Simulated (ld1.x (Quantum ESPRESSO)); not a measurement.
**Neodymium: generating and testing a PAW potential**

Do these settings give a usable potential? It is generated, then checked for transferability, scattering, ghosts and hardness.

The numbers are computed with ld1.x (Quantum ESPRESSO) 7.5 (PBE, scalar-relativistic, spin-unpolarised reference atom).

## 1. Settings

Typed settings, in words:

```
element                 : neodymium (Nd, Z = 60)
type                    : PAW
frozen core             : [Kr] 4d10
valence charge          : 14
reference configuration : 4f4 5s2 5p6 5d0 6s2 6p0
partial waves           : 5s (bound): rcut 2.30, rcutus 2.70 bohr; 6s (bound): rcut 2.30, rcutus 2.70 bohr; 5p (bound): rcut 2.50, rcutus 3.25 bohr; 6p (bound, empty): rcut 2.50, rcutus 3.25 bohr; 5d (bound, empty): rcut 2.50, rcutus 3.45 bohr; 5d channel at 2.3 Ry: rcut 2.50, rcutus 3.45 bohr; 4f (bound): rcut 0.95, rcutus 1.10 bohr; 4f channel at 5.2 Ry: rcut 0.95, rcutus 1.10 bohr
local potential         : all-electron potential smoothed inside 2.50 bohr (lloc = -1)
core correction         : not asked for
augmentation charge     : BG, radius 0.90 bohr
```

An earlier all-electron run gives the scale for the radii.

All-electron outer shells of the reference configuration (PBE, scalar-relativistic, ld1.x):

| shell | level (eV) | outermost node (bohr) | outermost maximum (bohr) |
| --- | --- | --- | --- |
| 4p | -225.97 | 0.32 | 0.59 |
| 4d | -116.67 | 0.29 | 0.62 |
| 5s | -40.46 | 0.72 | 1.32 |
| 5p | -22.09 | 0.77 | 1.50 |
| 6s | -3.50 | 1.77 | 3.78 |
| 5d | -1.92 | 0.88 | 2.24 |
| 4f | -1.75 | – | 0.67 |
| 6p | -1.23 | 2.14 | 5.04 |

## 2. Generating the potential

Nd.in

```
 &input
   title='Nd', zed=60., rel=1, dft='PBE', iswitch=3,
   config='[Xe] 4f4 5d0 6s2 6p0',
   nld=4, rlderiv=3.75, eminld=-5.0, emaxld=5.0, deld=0.02
 /
 &inputp
   pseudotype=3, lpaw=.true., tm=.true., lloc=-1, rcloc=2.50,
   nlcc=.false.,
   which_augfun='BG', rmatch_augfun=0.90,
   file_pseudopw='Nd.UPF', file_wfcaegen='ae.wfc', file_wfcncgen='nc.wfc', file_beta='beta', file_chi='chi', file_wfcusgen='us.wfc'
 /
8
5S  1  0   2.00   0.00  2.30  2.70  0.0
6S  2  0   2.00   0.00  2.30  2.70  0.0
5P  2  1   6.00   0.00  2.50  3.25  0.0
6P  3  1   0.00   0.00  2.50  3.25  0.0
5D  3  2   0.00   0.00  2.50  3.45  0.0
5D  3  2   0.00   2.30  2.50  3.45  0.0
4F  4  3   4.00   0.00  0.95  1.10  0.0
4F  4  3   0.00   5.20  0.95  1.10  0.0
 &test
   configts(1)='4f4 5s2 5p6 5d0 6s2 6p0'
 /
```

Command:

```console
ld1.x < Nd.in > Nd.out
```

The output, Nd.out (without the banner and most projector matrices):

```text
     Program LD1 v.7.5
     --------------------------- All-electron run ----------------------------

     Nd
     scalar relativistic calculation

     atomic number is 60.00
     dft =PBE   lsd =0 sic =0 latt =0  beta=0.20 tr2=1.0E-14
     Exchange-correlation= PBE
                           (   1   4   3   4   0   0   0)
     mesh =1257 r(mesh) = 100.04854 a.u. xmin = -7.00 dx = 0.01250
     1 Ry =  13.60569312 eV, c = 137.03599908

     n l     nl                  e(Ry)          e(Ha)          e(eV)
     1 0     1S 1( 2.00)     -3190.1189     -1595.0594    -43403.7785
     2 0     2S 1( 2.00)      -515.9784      -257.9892     -7020.2431
     2 1     2P 1( 6.00)      -461.2298      -230.6149     -6275.3515
     3 0     3S 1( 2.00)      -111.9436       -55.9718     -1523.0700
     3 1     3P 1( 6.00)       -94.6801       -47.3401     -1288.1884
     4 0     4S 1( 2.00)       -22.2614       -11.1307      -302.8824
     4 1     4P 1( 6.00)       -16.6084        -8.3042      -225.9694
     3 2     3D 1(10.00)       -70.7413       -35.3706      -962.4844
     5 0     5S 1( 2.00)        -2.9740        -1.4870       -40.4628
     5 1     5P 1( 6.00)        -1.6235        -0.8117       -22.0885
     4 2     4D 1(10.00)        -8.5754        -4.2877      -116.6739
     4 3     4F 1( 4.00)        -0.1287        -0.0644        -1.7511
     5 2     5D 1( 0.00)        -0.1409        -0.0705        -1.9173
     6 0     6S 1( 2.00)        -0.2574        -0.1287        -3.5017
     6 1     6P 1( 0.00)        -0.0905        -0.0453        -1.2318

     final scf error:  2.0E-15 reached in  33 iterations

     Etot =  -19247.976099 Ry,   -9623.988049 Ha, -261882.056035 eV

     Ekin =   20487.125564 Ry,   10243.562782 Ha,  278741.543393 eV
     Encl =  -46749.361189 Ry,  -23374.680594 Ha, -636057.462031 eV
     Eh   =    7458.516287 Ry,    3729.258143 Ha,  101478.283748 eV
     Exc  =    -444.256760 Ry,    -222.128380 Ha,   -6044.421145 eV

     normalization and overlap integrals

     s(1S/1S) =  1.000000  <r> =   0.0236  <r2> =    0.0008  r(max) =   0.0151
     s(2S/2S) =  1.000000  <r> =   0.1010  <r2> =    0.0120  r(max) =   0.0857
     s(2P/2P) =  1.000000  <r> =   0.0888  <r2> =    0.0096  r(max) =   0.0693
     s(3S/3S) =  1.000000  <r> =   0.2663  <r2> =    0.0810  r(max) =   0.2449
     s(3P/3P) =  1.000000  <r> =   0.2645  <r2> =    0.0811  r(max) =   0.2389
     s(4S/4S) =  1.000000  <r> =   0.6073  <r2> =    0.4161  r(max) =   0.5659
     s(4P/4P) =  1.000000  <r> =   0.6431  <r2> =    0.4703  r(max) =   0.5875
     s(3D/3D) =  1.000000  <r> =   0.2417  <r2> =    0.0688  r(max) =   0.1956
     s(5S/5S) =  1.000000  <r> =   1.4729  <r2> =    2.4409  r(max) =   1.3240
     s(5P/5P) =  1.000000  <r> =   1.7289  <r2> =    3.3995  r(max) =   1.5003
     s(4D/4D) =  1.000000  <r> =   0.7070  <r2> =    0.5802  r(max) =   0.6176
     s(4F/4F) =  1.000001  <r> =   1.1296  <r2> =    1.8440  r(max) =   0.6657
     s(5D/5D) =  1.000000  <r> =   3.3226  <r2> =   13.7749  r(max) =   2.2382
     s(6S/6S) =  1.000000  <r> =   4.4360  <r2> =   22.3352  r(max) =   3.7835
     s(6P/6P) =  1.000000  <r> =   6.1391  <r2> =   43.2793  r(max) =   5.0438

     ------------------------ End of All-electron run ------------------------

     --------------------- Generating PAW atomic setup --------------------

      Generating local potential from pseudized AE potential:
      Matching radius rcloc =   2.5000

      Local pseudo, rcloc= 2.474 Estimated cut-off energy=     4.10 Ry

      Computing core charge for PAW:

       r > 0.99 : true rho core
       r < 0.99 : rho core = a sin(br)/r    a=  22.66  b=   2.71

      Integrated core pseudo-charge :  10.72
      Wfc-us  5S rcutus= 2.734  Estimated cut-off energy=     7.66 Ry
      Wfc-us  6S rcutus= 2.734  Estimated cut-off energy=    15.60 Ry
      Wfc-us  5P rcutus= 3.257  Estimated cut-off energy=     8.29 Ry
      Wfc-us  6P rcutus= 3.257  Estimated cut-off energy=    15.55 Ry
      Wfc-us  5D rcutus= 3.423  Estimated cut-off energy=     9.74 Ry
      Wfc-us  5D rcutus= 3.423  Estimated cut-off energy=     9.91 Ry
      Wfc-us  4F rcutus= 1.111  Estimated cut-off energy=   126.25 Ry
      Wfc-us  4F rcutus= 1.111  Estimated cut-off energy=   206.12 Ry

     Required augmentation: BG   radius:    0.900000
     Message from routine us2paw:
     WARNING: using Bloechl style augmentation functions is not a good idea, as analytical overlap are not implemented in pwscf: use BESSEL or GAUSS instead.
     Message from routine us2paw:
     WARNING: using Bloechl style augmentation functions is not a good idea, as analytical overlap are not implemented in pwscf: use BESSEL or GAUSS instead.
     Message from routine us2paw:
     WARNING: using Bloechl style augmentation functions is not a good idea, as analytical overlap are not implemented in pwscf: use BESSEL or GAUSS instead.
     Message from routine us2paw:
     WARNING: using Bloechl style augmentation functions is not a good idea, as analytical overlap are not implemented in pwscf: use BESSEL or GAUSS instead.
     [... 1 repeated line left out ...]
     WARNING: using Bloechl style augmentation functions is not a good idea, as analytical overlap are not implemented in pwscf: use BESSEL or GAUSS instead.
     [... 1 repeated line left out ...]
     WARNING: using Bloechl style augmentation functions is not a good idea, as analytical overlap are not implemented in pwscf: use BESSEL or GAUSS instead.
     [... 1 repeated line left out ...]
     WARNING: using Bloechl style augmentation functions is not a good idea, as analytical overlap are not implemented in pwscf: use BESSEL or GAUSS instead.
     [... 1 repeated line left out ...]
     WARNING: using Bloechl style augmentation functions is not a good idea, as analytical overlap are not implemented in pwscf: use BESSEL or GAUSS instead.
     [... 1 repeated line left out ...]
     WARNING: using Bloechl style augmentation functions is not a good idea, as analytical overlap are not implemented in pwscf: use BESSEL or GAUSS instead.
     [... 1 repeated line left out ...]
     WARNING: using Bloechl style augmentation functions is not a good idea, as analytical overlap are not implemented in pwscf: use BESSEL or GAUSS instead.
     [... 1 repeated line left out ...]
     WARNING: using Bloechl style augmentation functions is not a good idea, as analytical overlap are not implemented in pwscf: use BESSEL or GAUSS instead.
     [... 1 repeated line left out ...]
     WARNING: using Bloechl style augmentation functions is not a good idea, as analytical overlap are not implemented in pwscf: use BESSEL or GAUSS instead.
     [... 1 repeated line left out ...]
     WARNING: using Bloechl style augmentation functions is not a good idea, as analytical overlap are not implemented in pwscf: use BESSEL or GAUSS instead.
     [... 1 repeated line left out ...]
     WARNING: using Bloechl style augmentation functions is not a good idea, as analytical overlap are not implemented in pwscf: use BESSEL or GAUSS instead.
     [... 1 repeated line left out ...]
     WARNING: using Bloechl style augmentation functions is not a good idea, as analytical overlap are not implemented in pwscf: use BESSEL or GAUSS instead.
     [... 1 repeated line left out ...]
     WARNING: using Bloechl style augmentation functions is not a good idea, as analytical overlap are not implemented in pwscf: use BESSEL or GAUSS instead.
     [... 1 repeated line left out ...]
     WARNING: using Bloechl style augmentation functions is not a good idea, as analytical overlap are not implemented in pwscf: use BESSEL or GAUSS instead.
     [... 1 repeated line left out ...]
     WARNING: using Bloechl style augmentation functions is not a good idea, as analytical overlap are not implemented in pwscf: use BESSEL or GAUSS instead.
     [... 1 repeated line left out ...]
     WARNING: using Bloechl style augmentation functions is not a good idea, as analytical overlap are not implemented in pwscf: use BESSEL or GAUSS instead.
     [... 1 repeated line left out ...]
     WARNING: using Bloechl style augmentation functions is not a good idea, as analytical overlap are not implemented in pwscf: use BESSEL or GAUSS instead.
     [... 1 repeated line left out ...]
     WARNING: using Bloechl style augmentation functions is not a good idea, as analytical overlap are not implemented in pwscf: use BESSEL or GAUSS instead.
     [... 1 repeated line left out ...]
     WARNING: using Bloechl style augmentation functions is not a good idea, as analytical overlap are not implemented in pwscf: use BESSEL or GAUSS instead.
     [... 1 repeated line left out ...]
     WARNING: using Bloechl style augmentation functions is not a good idea, as analytical overlap are not implemented in pwscf: use BESSEL or GAUSS instead.
     [... 1 repeated line left out ...]
     WARNING: using Bloechl style augmentation functions is not a good idea, as analytical overlap are not implemented in pwscf: use BESSEL or GAUSS instead.
     [... 1 repeated line left out ...]
     WARNING: using Bloechl style augmentation functions is not a good idea, as analytical overlap are not implemented in pwscf: use BESSEL or GAUSS instead.
     [... 1 repeated line left out ...]
     WARNING: using Bloechl style augmentation functions is not a good idea, as analytical overlap are not implemented in pwscf: use BESSEL or GAUSS instead.
     [... 1 repeated line left out ...]
     WARNING: using Bloechl style augmentation functions is not a good idea, as analytical overlap are not implemented in pwscf: use BESSEL or GAUSS instead.
     [... 1 repeated line left out ...]
     WARNING: using Bloechl style augmentation functions is not a good idea, as analytical overlap are not implemented in pwscf: use BESSEL or GAUSS instead.
     Gaussians generated with zeta:    39.935378

     Estimated PAW energy = -536.963303 Ryd

     The PAW screened D coefficients
     1.56834     2.19033     0.00000     0.00000     0.00000     0.00000
     0.00000     0.00000
     2.19033     1.42441     0.00000     0.00000     0.00000     0.00000
     0.00000     0.00000
     0.00000     0.00000    -0.77800     0.55207     0.00000     0.00000
     0.00000     0.00000
     0.00000     0.00000     0.55207     0.37866     0.00000     0.00000
     0.00000     0.00000
     0.00000     0.00000     0.00000     0.00000    -0.04311     0.03574
     0.00000     0.00000
     0.00000     0.00000     0.00000     0.00000     0.03574     0.32640
     0.00000     0.00000
     0.00000     0.00000     0.00000     0.00000     0.00000     0.00000
    -7.40413    -5.16695
     0.00000     0.00000     0.00000     0.00000     0.00000     0.00000
    -5.16695    -7.93313

     The PAW descreened D coefficients (US)
    -0.54069    -7.66829     0.00000     0.00000     0.00000     0.00000
     0.00000     0.00000
    -7.66829    -7.00233     0.00000     0.00000     0.00000     0.00000
     0.00000     0.00000
     0.00000     0.00000    13.12215    -5.54659     0.00000     0.00000
     0.00000     0.00000
     0.00000     0.00000    -5.54659    -8.40307     0.00000     0.00000
     0.00000     0.00000
     0.00000     0.00000     0.00000     0.00000     3.89599     5.16413
     0.00000     0.00000
     0.00000     0.00000     0.00000     0.00000     5.16413     3.53649
     0.00000     0.00000
     0.00000     0.00000     0.00000     0.00000     0.00000     0.00000
     1.16518    -0.37058
     0.00000     0.00000     0.00000     0.00000     0.00000     0.00000
    -0.37058    -4.89959

     ------------------- End of pseudopotential generation -------------------

     [... the all-electron block is printed once more ...]


     Computing logarithmic derivative in   3.76002
     Computing logarithmic derivative in   3.76002
     Computing the partial wave expansion
     R is outside the sphere for l=    0 j= 0.00
     R is outside the sphere for l=    0 j= 0.00
     R is outside the sphere for l=    1 j= 0.00
     R is outside the sphere for l=    1 j= 0.00
     R is outside the sphere for l=    2 j= 0.00
     R is outside the sphere for l=    2 j= 0.00
     R is outside the sphere for l=    3 j= 0.00
     R is outside the sphere for l=    3 j= 0.00

     ---------------------- Testing the pseudopotential ----------------------

     Nd
     scalar relativistic calculation

     atomic number is 60.00   valence charge is 14.00
     dft = SLA  PW   PBX  PBC   lsd =0 sic =0 latt =0  beta=0.20 tr2=1.0E-14
     mesh =1257 r(mesh) = 100.04854 xmin = -7.00 dx = 0.01250

     n l     nl             e AE (Ry)        e PS (Ry)    De AE-PS (Ry)
     4 3     4F   1( 4.00)       -0.12871       -0.12885        0.00014
     1 0     5S   1( 2.00)       -2.97396       -2.97407        0.00010
     2 1     5P   1( 6.00)       -1.62347       -1.62358        0.00010
     3 2     5D   1( 0.00)       -0.14092       -0.14098        0.00006
     2 0     6S   1( 2.00)       -0.25737       -0.25740        0.00003
     3 1     6P   1( 0.00)       -0.09054       -0.09056        0.00003

     eps = 1.4E-15  iter = 28

     Etot =  -19247.976099 Ry,   -9623.988049 Ha, -261882.056035 eV
     Etotps =  -536.963310 Ry,    -268.481655 Ha,   -7305.758010 eV

     Ekin =     221.079537 Ry,     110.539769 Ha,    3007.940338 eV
     Encl =    -415.049475 Ry,    -207.524738 Ha,   -5647.035792 eV
     Ehrt =     101.263132 Ry,      50.631566 Ha,    1377.755102 eV
     Ecxc =    -444.256504 Ry,    -222.128252 Ha,   -6044.417658 eV

     ---------------------- End of pseudopotential test ----------------------
```

It took 2.4 s on 1 thread of Neoverse-V1, shared host. This counts the later configuration tests of the new file too.

All-electron and pseudo partial waves u(r) = r·R(r), from the program's wave files:

```csv
r (bohr),4f AE,4f PS
0.173,0.1953,0.0107
0.345,0.6428,0.1320
0.518,0.9010,0.4386
0.690,0.9516,0.7597
0.862,0.8973,0.8746
1.035,0.8062,0.8067
1.208,0.7101,0.7101
1.380,0.6209,0.6209
1.553,0.5404,0.5404
1.725,0.4703,0.4703
1.898,0.4093,0.4093
2.070,0.3572,0.3572
2.242,0.3125,0.3125
2.415,0.2742,0.2742
2.588,0.2415,0.2415
2.760,0.2138,0.2138
2.932,0.1900,0.1900
3.105,0.1694,0.1694
3.278,0.1518,0.1518
3.450,0.1366,0.1366
3.623,0.1233,0.1233
3.795,0.1118,0.1118
3.968,0.1015,0.1015
4.140,0.0925,0.0925
4.312,0.0844,0.0844
4.485,0.0771,0.0771
```

(Part 1 of 2 ends here.)
